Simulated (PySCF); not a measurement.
# IrCl4+: ligand-field states, part 3 of 3

PySCF 2.14.0. Atoms count from 0.

### Step 8. Ligand-field states: state-averaged CASSCF (angle to the S4 axis at 80°)

Job settings and geometry (Å):

```
{"job": {"kind": "lf", "basis": {"metal": "x2c-TZVPall", "ligand": "x2c-SVPall"}, "nevpt": true, "reuse": true}, "charge": 1, "metal": "Ir", "open_shell": "d4"}
Ir     0.000000     0.000000     0.000000
Cl     1.504147     1.504147     0.375080
Cl    -1.504147    -1.504147     0.375080
Cl    -1.504147     1.504147    -0.375080
Cl     1.504147    -1.504147    -0.375080
```

With the program's defaults for keys left out, this is: state-averaged CASSCF of the metal d shell, SC-NEVPT2 on the averaged canonical orbitals, state-interaction spin-orbit coupling.

What it wrote:

```text
basis functions 153, electrons 144, active (4e, 5o)
start from the orbitals of the previous structure
stage 1: DIIS on the effective Fock matrix, level shift 0.30
cycle   1  E = -19665.9445554398  dE = -1.967e+04  max|g| = 1.021e+02
cycle   2  E = -19668.2178094530  dE = -2.273e+00  max|g| = 6.548e-01
cycle   3  E = -19668.8261987869  dE = -6.084e-01  max|g| = 4.301e-01
cycle   4  E = -19667.9169886972  dE =  9.092e-01  max|g| = 2.830e-01
cycle   5  E = -19668.0125465562  dE = -9.556e-02  max|g| = 3.667e-01
cycle   6  E = -19667.9981173667  dE =  1.443e-02  max|g| = 3.032e-01
cycle   7  E = -19668.2119727372  dE = -2.139e-01  max|g| = 3.568e-01
cycle   8  E = -19668.4982834492  dE = -2.863e-01  max|g| = 3.276e-01
cycle   9  E = -19668.6172223917  dE = -1.189e-01  max|g| = 1.652e-01
cycle  10  E = -19668.6714139461  dE = -5.419e-02  max|g| = 9.071e-02
cycle  11  E = -19668.7117635487  dE = -4.035e-02  max|g| = 8.748e-02
cycle  12  E = -19668.7405555027  dE = -2.879e-02  max|g| = 8.034e-02
cycle  13  E = -19668.7635126054  dE = -2.296e-02  max|g| = 7.489e-02
cycle  14  E = -19668.7872875654  dE = -2.377e-02  max|g| = 6.709e-02
cycle  15  E = -19668.8142226351  dE = -2.694e-02  max|g| = 8.771e-02
stage 2: quasi-Newton rotations from the point of smallest gradient
cycle  17  E = -19668.8479962782  dE = -6.071e-02  max|g| = 9.561e-02
cycle  18  E = -19668.9150734878  dE = -6.708e-02  max|g| = 7.566e-02
cycle  20  E = -19668.9572477252  dE = -4.217e-02  max|g| = 9.395e-02
cycle  21  E = -19668.9947576464  dE = -3.751e-02  max|g| = 7.146e-02
cycle  24  E = -19669.0011974875  dE = -6.440e-03  max|g| = 2.687e-02
cycle  25  E = -19669.0060634657  dE = -4.866e-03  max|g| = 2.288e-02
cycle  26  E = -19669.0098136604  dE = -3.750e-03  max|g| = 1.260e-02
cycle  27  E = -19669.0102324369  dE = -4.188e-04  max|g| = 6.796e-03
cycle  28  E = -19669.0104286102  dE = -1.962e-04  max|g| = 1.892e-03
cycle  29  E = -19669.0104415692  dE = -1.296e-05  max|g| = 8.087e-04
cycle  30  E = -19669.0104460478  dE = -4.479e-06  max|g| = 3.837e-04
cycle  31  E = -19669.0104467659  dE = -7.181e-07  max|g| = 1.554e-04
cycle  32  E = -19669.0104469002  dE = -1.343e-07  max|g| = 9.298e-05
cycle  33  E = -19669.0104469286  dE = -2.839e-08  max|g| = 5.219e-05
cycle  34  E = -19669.0104469340  dE = -5.410e-09  max|g| = 2.024e-05
cycle  35  E = -19669.0104469346  dE = -5.639e-10  max|g| = 3.647e-06
converged average energy = -19669.0104469346

 mult deg   label        CASSCF/cm-1   NEVPT2/cm-1
   1   1   1A1                 0.0           0.0
   3   2   3E              -1368.8        1442.5
   5   1   5B2             -8079.9        4426.2
   1   2   1E               3202.5        5512.7
   3   1   3A2              3059.3        8813.2
   3   2   3E               2931.5        9957.0
   3   1   3A1              1953.2       10400.4
   3   1   3B2              5663.3       11014.1
   1   1   1B1              6665.7       11105.2
   3   1   3B2              2419.7       12376.9
   1   1   1A1              5668.9       12924.9
   1   2   1E              11555.2       13560.1
   1   1   1B2              8381.0       13603.7
   1   1   1B2             17010.6       13856.4
   3   1   3A2              9978.8       13864.4
   3   1   3B1             12818.2       16070.8
   1   1   1A2             14325.4       17443.7
   3   2   3E              11393.2       17829.4
   1   1   1A1             16925.3       17919.9
   1   2   1E              16488.4       21187.6
   1   1   1B1             14513.5       21872.7
   3   1   3A2             15685.2       24284.0
   3   2   3E              17706.7       25012.2
   1   1   1B1             22807.9       25263.7
   1   2   1E              25113.3       27763.9
   1   1   1A1             24505.9       28492.5
   3   1   3A2             31453.0       30712.8
   1   1   1B2             27010.9       32092.3
   1   1   1A2             34587.1       33280.2
   1   1   1A1             34948.3       34941.5
   5   2   5E              29879.0       36274.0
   3   2   3E              35113.0       36404.9
   5   1   5B1             29473.0       39302.0
   1   2   1E              39929.6       40069.9
   3   1   3B2             40077.9       42462.2
   3   2   3E              38180.3       42978.3
   3   2   3E              40643.2       43756.0
   3   2   3E              43750.1       43810.1
   3   1   3A2             39520.4       44142.0
   3   1   3B1             43291.4       45591.1
   3   1   3B1             40466.1       46174.4
   1   2   1E              47605.0       46471.4
   1   1   1B2             46357.1       46668.4
   1   2   1E              45442.0       47306.1
   1   1   1A2             45453.6       48105.0
   3   1   3A1             46290.5       48381.2
   1   1   1B1             48202.8       48772.4
   5   1   5A1             41459.1       50289.1
   1   1   1A1             52746.8       51526.3
   3   1   3B2             48258.7       52152.0
   3   1   3B2             55133.1       52411.9
   1   1   1B2             60249.6       54761.2
   3   1   3A1             53405.6       55726.2
   1   1   1B2             52492.4       55777.4
   3   1   3A1             50393.4       55801.4
   3   2   3E              53760.2       57239.5
   1   1   1A1             59452.6       58201.5
   3   1   3B1             59313.7       59685.9
   1   2   1E              59085.7       60390.3
   3   2   3E              60492.5       60762.9

spin-orbit levels / cm-1
      0.00  x1  1A1 0.50 3E 0.28 5B2 0.08
   3133.83  x1  3E 0.81 5B2 0.11 1B2 0.03
   3712.64  x1  3E 0.71 5B2 0.17 1E 0.03
   3712.70  x1  3E 0.71 5B2 0.17 1E 0.03
   3825.46  x1  3E 0.91 1B1 0.04
   4222.22  x1  3E 0.57 5B2 0.38
   5870.01  x1  1A1 0.34 5B2 0.30 3E 0.26
   7857.32  x1  1E 0.62 5B2 0.12 3A2 0.10
   7857.39  x1  1E 0.62 5B2 0.12 3A2 0.10
   8750.72  x1  5B2 0.43 3E 0.31 3E 0.15
   8809.16  x1  5B2 0.84 3E 0.11
   8902.16  x2  5B2 0.60 3E 0.19 1E 0.06
   9018.17  x1  5B2 0.43 3E 0.33 3E 0.12
  12736.90  x1  3A2 0.87 1A1 0.04 3E 0.03
  12939.96  x1  3E 0.40 3A1 0.27 3B2 0.08
  12940.01  x1  3E 0.40 3A1 0.27 3B2 0.08
  13021.67  x1  3E 0.57 1B1 0.29 3E 0.07
  13175.19  x2  3A2 0.75 1E 0.09 3B2 0.05
  13308.80  x1  3E 0.52 3A1 0.25 5B2 0.11
  13823.51  x1  3E 0.82 3B1 0.08
  13990.38  x1  3E 0.56 1A1 0.13 5B2 0.12
  14164.23  x1  3E 0.43 3A1 0.28 1E 0.08
  14164.27  x1  3E 0.43 3A1 0.28 1E 0.08
  14556.74  x1  3B2 0.29 3B2 0.21 1B1 0.16
  14785.87  x1  3A1 0.61 3E 0.32
  15227.33  x2  3B2 0.64 3A1 0.19 1E 0.08
  15474.84  x1  3B2 0.67 1B1 0.12 3B2 0.09
  15540.87  x1  1A1 0.54 3E 0.18 3A2 0.08
  15903.54  x1  3B2 0.36 1E 0.19 3A1 0.15
  15903.60  x1  3B2 0.36 1E 0.19 3A1 0.15
```

It took 25 s on 1 thread of Arm Neoverse V1, shared host; peak memory 0.43 GiB.

Warnings kept with the result: an active orbital is not mainly the metal shell.

An active orbital is only 50 % metal, under the run's own bar for a metal shell, so levels, ζ, ground spin and magnetism of this run may not be those of the metal's shell and are not read here.

### Step 9. Ligand-field states: state-averaged CASSCF (angle to the S4 axis at 90°)

Job settings and geometry (Å):

```
{"job": {"kind": "lf", "basis": {"metal": "x2c-TZVPall", "ligand": "x2c-SVPall"}, "nevpt": true, "reuse": true}, "charge": 1, "metal": "Ir", "open_shell": "d4"}
Ir     0.000000     0.000000     0.000000
Cl     1.527351     1.527351     0.000000
Cl    -1.527351    -1.527351     0.000000
Cl    -1.527351     1.527351     0.000000
Cl     1.527351    -1.527351     0.000000
```

Level: state-averaged CASSCF of the metal d shell, SC-NEVPT2 on the averaged canonical orbitals, state-interaction spin-orbit coupling.

What it wrote:

```text
basis functions 153, electrons 144, active (4e, 5o)
start from the orbitals of the previous structure
stage 1: DIIS on the effective Fock matrix, level shift 0.30
cycle   1  E = -19664.2124544010  dE = -1.966e+04  max|g| = 1.447e+02
cycle   2  E = -19667.6686834676  dE = -3.456e+00  max|g| = 9.400e-01
cycle   3  E = -19668.4615481571  dE = -7.929e-01  max|g| = 5.643e-01
cycle   4  E = -19668.2890998398  dE =  1.724e-01  max|g| = 1.310e-01
cycle   5  E = -19668.2920980718  dE = -2.998e-03  max|g| = 2.397e-01
cycle   6  E = -19668.3644273989  dE = -7.233e-02  max|g| = 3.813e-01
cycle   7  E = -19668.4470633658  dE = -8.264e-02  max|g| = 5.119e-01
cycle   8  E = -19668.5309828105  dE = -8.392e-02  max|g| = 5.581e-01
cycle   9  E = -19668.6293237398  dE = -9.834e-02  max|g| = 5.356e-01
cycle  10  E = -19668.7338817510  dE = -1.046e-01  max|g| = 4.445e-01
...
cycle  55  E = -19668.9629808343  dE = -4.007e-06  max|g| = 2.871e-04
cycle  56  E = -19668.9629817017  dE = -8.674e-07  max|g| = 2.273e-04
cycle  57  E = -19668.9629824130  dE = -7.113e-07  max|g| = 1.805e-04
cycle  58  E = -19668.9629830135  dE = -6.005e-07  max|g| = 1.264e-04
cycle  59  E = -19668.9629832667  dE = -2.532e-07  max|g| = 9.756e-05
cycle  60  E = -19668.9629833815  dE = -1.148e-07  max|g| = 5.245e-05
cycle  61  E = -19668.9629834164  dE = -3.492e-08  max|g| = 3.188e-05
cycle  62  E = -19668.9629834308  dE = -1.432e-08  max|g| = 2.438e-05
cycle  63  E = -19668.9629834366  dE = -5.850e-09  max|g| = 1.759e-05
cycle  64  E = -19668.9629834391  dE = -2.452e-09  max|g| = 2.007e-05
cycle  65  E = -19668.9629834411  dE = -2.026e-09  max|g| = 9.583e-06
converged average energy = -19668.9629834411

 mult deg   label        CASSCF/cm-1   NEVPT2/cm-1
   1   1   1G                  0.0           0.0
   1   2   1Eg              -799.7         142.6
   3   2   3Eg             -6638.5        3320.0
   3   1   3A2g           -10739.6        4794.1
   1   1   1B2g            -4216.6        6733.9
   1   1   1A1g             8328.6       14459.2
   3   1   3A2g            39259.2       14521.4
   1   1   1A2g            42472.8       16797.9
   1   1   1G              -6709.5       26191.0
   3   1   3A2g             7390.4       26483.2
   5   1   5B1g           -31580.9       27300.8
   1   1   1D               2289.7       27423.3
   1   1   1G             -10306.9       29909.5
   3   2   3Eg             10340.5       30506.3
   3   1   3B1g           -25599.2       30798.4
   1   1   1B2g            13790.5       32081.2
   3   2   3Eg            -18914.4       32938.5
   3   1   3B1g           -14429.5       35038.5
   3   1   3A1g           -21507.4       35325.7
   1   2   1Eg            -17390.1       35724.0
   1   1   1B1g           -20646.0       35731.5
   1   2   1Eg             16119.1       36323.4
   3   1   3A2g           -17420.4       36886.5
   1   1   1G              23018.9       37195.5
   1   1   1A1g            -9325.6       37976.0
   3   2   3Eg            -11497.4       39100.6
   1   1   1A1g            20531.2       39247.7
   1   1   1G              28883.2       41176.7
   1   2   1Eg            -10032.4       41507.4
   3   1   3B2g           -11333.7       41611.2
   3   2   3Eg             32839.8       42786.7
   1   2   1Eg             38667.3       44788.2
   5   1   5A1g            27588.8       55220.3
   3   1   3A1g            36951.0       63609.2
   3   2   3Eg             42952.2       65445.2
   5   1   5B2g             9895.2       65694.2
   3   1   3A1g            39863.4       66610.2
   5   2   5Eg             10171.5       66642.6
   3   1   3F              46178.7       66658.4
   3   1   3B1g            40091.4       67080.3
   3   1   3B2g            12881.5       67093.3
   3   2   3Eg             49698.9       67281.2
   3   2   3Eg             24934.9       68119.6
   1   1   1I              49418.7       69102.2
   1   1   1I              19894.9       69596.1
   1   1   1B1g            43480.4       70035.4
   1   2   1Eg             48591.3       70074.8
   3   2   3Eg             16223.6       70614.7
   3   1   3A2g            51614.4       71039.5
   1   2   1Eg             55288.0       71248.7
   1   2   1Eg             30218.1       71394.0
   1   1   1A1g            46442.3       71950.4
   3   2   3Eg             19152.8       72537.0
   3   1   3B2g            19491.9       72666.6
   3   1   3A2g            19735.3       72965.7
   1   2   1Eg             19859.1       73630.4
   1   1   1A2g            55004.1       73746.9
   1   1   1A2g            22180.6       74148.3
   3   1   3B1g            22583.8       74304.7
   3   1   3A1g            22651.1       74583.6

spin-orbit levels / cm-1
      0.00  x1  1G 0.72 3Eg 0.15 3A2g 0.07
    971.67  x1  1Eg 0.77 3Eg 0.13 3A2g 0.10
    971.86  x1  1Eg 0.77 3Eg 0.13 3A2g 0.10
   3153.48  x1  3Eg 0.87 1B2g 0.12
   3758.38  x1  3Eg 0.99
   5229.93  x1  3Eg 0.67 1Eg 0.20 3A2g 0.11
   5230.14  x1  3Eg 0.67 1Eg 0.20 3A2g 0.11
   5716.48  x1  3Eg 0.40 3A2g 0.37 1G 0.22
   6289.58  x1  3Eg 0.97
   6872.58  x1  3A2g 0.48 3Eg 0.33 1A1g 0.15
   7766.76  x1  3A2g 0.79 3Eg 0.18
   7766.92  x1  3A2g 0.79 3Eg 0.19
   9548.40  x1  1B2g 0.87 3Eg 0.12
  16572.41  x1  3A2g 0.54 1A1g 0.28 3Eg 0.09
  16856.19  x2  3A2g 0.97
  18908.02  x1  1A1g 0.56 3A2g 0.37 3A2g 0.03
  19085.37  x1  1A2g 0.97
  25864.65  x1  3A2g 0.64 3Eg 0.25 1G 0.06
  26798.99  x1  1G 0.73 1D 0.11 3B1g 0.06
  27601.60  x1  3A2g 0.89 3Eg 0.08
  27601.62  x1  3A2g 0.89 3Eg 0.08
  28140.61  x1  5B1g 0.83 3Eg 0.07 3Eg 0.04
  28198.36  x1  5B1g 0.87 3Eg 0.06 3Eg 0.04
  28389.13  x1  5B1g 0.90 3Eg 0.04
  28389.15  x1  5B1g 0.90 3Eg 0.04
  28455.76  x1  5B1g 0.93 3B2g 0.03
  28868.70  x1  1D 0.76 1G 0.13 3Eg 0.07
  30905.65  x1  3Eg 0.98
  31193.99  x1  3Eg 0.46 1G 0.28 3A2g 0.14
  31277.99  x1  3B1g 0.75 3Eg 0.07 1Eg 0.06
```

Run time: 38 s. Hardware: 1 thread of Arm Neoverse V1, shared host; peak memory 0.43 GiB.

Warnings kept with the result: an active orbital is not mainly the metal shell.

An active orbital is only 0 % metal, under the run's own bar for a metal shell, so levels, ζ, ground spin and magnetism of this run may not be those of the metal's shell and are not read here.

### Step 10. Summary of results

The summary covers parts 1 to 3.

| quantity | value |
| --- | --- |
| ligand-field states | no level gives a usable value |

Steps 2, 3, 4, 5, 6, 7, 8, 9 are set aside: its active space failed the test for the metal's shell.
